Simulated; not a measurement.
# Li3Dy: one candidate of a structure search, part 2 of 2

Where does this trial cell of Li3Dy go when cell and atoms are let free?

DFT PBE, scalar-relativistic, plane waves, PAW; 4f electrons in the core of a trivalent norm-conserving potential. Earlier steps stand in the parts before.

## 4. Full relaxation

The end of the coarse run is made exact in the group found at a tolerance of 0.06 Å and reduced to its primitive cell.

input.yaml

```yaml
crystal:
  lattice:
    - [0.0, 3.5766576021, 3.5766576021]
    - [3.5766576021, 0.0, 3.5766576021]
    - [3.5766576021, 3.5766576021, 0.0]
  atoms:
    - { symbol: Li, position: [0.25, 0.25, 0.25] }
    - { symbol: Li, position: [0.75, 0.75, 0.75] }
    - { symbol: Li, position: [0.0, 0.0, 0.0] }
    - { symbol: Dy, position: [0.5, 0.5, 0.5] }
basis:
  ecutwfc: 630
kpoints:
  mp_grid: { grid: [12, 12, 12] }
hamiltonian:
  xc: pbe
  pseudopotentials:
    kind: paw
    paw: { Dy: "pseudopotentials/pbe/nc/lanthanide_3plus/Dy.nc.paw" }
scf:
  occupations: { method: gaussian, width: 0.1 }
output:
  forces: true
  stress: true
  eigenvalues: true
relax:
  adjacent_minimum: "off"
  f_tol: 0.01
  max_steps: 80
  cell: { stress_tol: 0.05 }
```

Command:

```sh
$ dft run input.yaml --threads 1 --pin off --max-ram 2560MiB --backend cpu --events-out ev --progress --plain --runs-dir out
```

The log of the run (excerpt; [...] marks lines left out):

```text
Warning: RAYON_NUM_THREADS=1 ignored (pool sized by the plan → 1); use --threads N
Dy: read from a norm-conserving record beside PAW files; such a site has no one-centre terms, and under a hybrid no exact exchange with its core (scaled_semilocal), whatever hamiltonian.pseudopotentials.frozen_core_exchange says
[...]
Pseudopotentials: kind: paw
Pseudopotential: Li, paw, valence charge 3, recommended cutoff 420 eV (normal), Li.paw
Pseudopotential: Dy, nc, valence charge 11, recommended cutoff 625.861884 eV (normal), <dir>
Functional definition: PBE
[...]
Crystal: 4 atoms, lattice volume = 91.509 Å³
Basis set: ecut = 630 eV, 3287 PW (Γ), exchange–correlation on 90×90×90 points (8 copies of the dense FFT grid, shifted against one another)
Bands: 14, of which v1, the nominal top of the filled ones, is band 10 counted from 1 (9 counted from 0)
Symmetry: 48 space group operations
[...]
        0.000000       0.003790      -0.000000
        0.000000      -0.000000       0.003790
  P = ⅓ Tr σ = 0.0038 GPa (0.038 kbar)
--- Band table (eV; the first three rows and the last of 72) ---
  k-point 0: bands = ["-44.3152", "-41.8108", "-41.8080", "-41.6660", "-20.0284", "-20.0284", "-20.0284", "0.0604", "4.1699", "4.1699", "4.1699", "5.6936", "5.6936", "7.7776"]
[...]
--- Relaxed structure (2 steps of the walk, 2 accepted, 1 SCFs on fresh bases) ---
  F+E_penalty+E_count = -1794.31413242 eV   max|allowed force component| = 3.542e-18 eV/Å   (the final SCF, on the basis selected at the relaxed cell)
  cell:  # Å, volume = 92.2101 Å³
    - [-5.652678348993546e-35, 3.5857739678366274, 3.5857739678366274]
    - [3.5857739678366274, 6.369215041119488e-36, 3.5857739678366274]
    - [3.5857739678366274, 3.5857739678366274, -5.573063160979552e-36]
  atoms:
    - { symbol: Li, position: [0.25, 0.25, 0.25] }
    - { symbol: Li, position: [0.75, 0.75, 0.75] }
    - { symbol: Li, position: [5.889537414587116e-35, -6.786990734905152e-35, -6.22608240970638e-35] }
    - { symbol: Dy, position: [0.5, 0.5, 0.5] }
```

Wall time 37 s (1 thread of Intel Xeon at 2.70GHz, shared host); peak memory 0.51 GiB.

Step by step:

```csv
step,energy from step 1 (eV/cell),largest force component (eV/Å),pressure (GPa),volume (Å³)
1,0.0000,0.0000,0.17,91.51
2,-0.0002,0.0000,0.00,92.21
3,-0.0004,0.0000,0.00,92.21
```

Step 1 is the start. Step 3 repeats the geometry before it on a plane-wave basis chosen anew for that cell, so its energy need not be comparable with the rows above.

Lengths and angles in the start's conventional setting:

|  | before | after | change |
| --- | --- | --- | --- |
| a (Å) | 7.153 | 7.172 | +0.3 % |
| b (Å) | 7.153 | 7.172 | +0.3 % |
| c (Å) | 7.153 | 7.172 | +0.3 % |
| volume (Å³/atom) | 22.88 | 23.05 | +0.8 % |
| shortest distance (Å) | 3.097 | 3.105 | +0.3 % |
| space group (0.01 Å) | Fm-3m | Fm-3m | same |

Forces and stress were held to the start's 48 operations: a distortion of lower symmetry was not tested.

## 5. Changing settings: occupations.method methfessel_paxton, occupations.width 0.001, ecutwfc left out

input.yaml

```yaml
crystal:
  lattice:
    - [0.0, 3.5857739678, 3.5857739678]
    - [3.5857739678, 0.0, 3.5857739678]
    - [3.5857739678, 3.5857739678, 0.0]
  atoms:
    - { symbol: Li, position: [0.25, 0.25, 0.25] }
    - { symbol: Li, position: [0.75, 0.75, 0.75] }
    - { symbol: Li, position: [0.0, 0.0, 0.0] }
    - { symbol: Dy, position: [0.5, 0.5, 0.5] }
kpoints:
  mp_grid: { grid: [12, 12, 12] }
hamiltonian:
  xc: pbe
  pseudopotentials:
    kind: paw
    paw: { Dy: "pseudopotentials/pbe/nc/lanthanide_3plus/Dy.nc.paw" }
scf:
  occupations: { method: methfessel_paxton, width: 0.001 }
output:
  forces: true
  eigenvalues: true
  stress: true
```

Command:

```sh
$ dft run input.yaml --threads 1 --pin off --max-ram 2560MiB --backend cpu --events-out ev --progress --plain --runs-dir out
```

The log of the run (excerpt; [...] marks lines left out):

```text
Warning: RAYON_NUM_THREADS=1 ignored (pool sized by the plan → 1); use --threads N
Dy: read from a norm-conserving record beside PAW files; such a site has no one-centre terms, and under a hybrid no exact exchange with its core (scaled_semilocal), whatever hamiltonian.pseudopotentials.frozen_core_exchange says
[...]
[... 4 set-up lines as earlier in the session ...]
[...]
Crystal: 4 atoms, lattice volume = 92.210 Å³
Basis set: ecut = 625.861884 eV, 3287 PW (Γ), exchange–correlation on 90×90×90 points (8 copies of the dense FFT grid, shifted against one another)
Bands: 14, of which v1, the nominal top of the filled ones, is band 10 counted from 1 (9 counted from 0)
[... 1 set-up line as earlier in the session ...]
[...]
Free energy (F): -1794.303126 eV
[...]
E sigma→0 (E₀):  -1794.303126 eV
Entropy (-TS):   -0.000001 eV (-0.000 meV/atom)
Fermi energy:    4.103504 eV
[...]
--- Forces (eV/Å), atoms counted from 1 ---
  atom   1  Li     0.00000000    -0.00000000     0.00000000
  atom   2  Li    -0.00000000     0.00000000     0.00000000
  atom   3  Li    -0.00000000     0.00000000     0.00000000
  atom   4  Dy     0.00000000    -0.00000000     0.00000000
[...]
--- Stress (GPa, compression-positive) ---
        0.011259      -0.000000       0.000000
        0.000000       0.011259      -0.000000
        0.000000       0.000000       0.011259
  P = ⅓ Tr σ = 0.0113 GPa (0.113 kbar)
--- Band table (eV; the first three rows and the last of 72) ---
  k-point 0: bands = ["-44.3210", "-41.8074", "-41.8045", "-41.6647", "-20.0338", "-20.0338", "-20.0338", "0.0601", "4.1684", "4.1684", "4.1684", "5.6911", "5.6911", "7.7779"]
[...]
```

Run time: 14 s. Hardware: 1 thread of Intel Xeon at 2.70GHz, shared host; peak memory 0.47 GiB.

| run | ending | energy change | pressure (GPa) | gap (eV) | force (eV/Å) | cycles | time |
| --- | --- | --- | --- | --- | --- | --- | --- |
| step 4 | converged | 0 | 0.0 | 0.00 | 0.00 | - | 37 s |
| variant | converged | -0.2 meV/atom (σ→0) | 0.0 | 0.00 | 0.00 | 7 | 14 s |

Changing the smearing and cutoff hardly moves the energy: -0.2 meV/atom.

## 6. Summary of results

What follows sums up all 2 parts. Changes of volume or cell count from the first structure of part 1.

| quantity | value |
| --- | --- |
| symmetry at the end (tolerance 0.05 Å) | space group Fm-3m (No. 225) |
| conventional cell | a = 7.172 Å, b = 7.172 Å, c = 7.172 Å, α = 90.00°, β = 90.00°, γ = 90.00° |
| volume | 23.05 Å³/atom |
| energy over the elements | +0.23 eV/atom |
| gap on the mesh | none (metal) |

**Reading.** The space group Fm-3m (No. 225) is kept, and the volume per atom grows by 32.3 % from the first guess. With a positive formation energy it can't be a ground state. No finished test with a distortion of lower symmetry is shown, so the end may be a saddle point. The runs treat Dy without spin-orbit coupling. The lanthanide's 4f electrons sit in the core of its potential, so it is trivalent by construction and shows no f bands or moments.

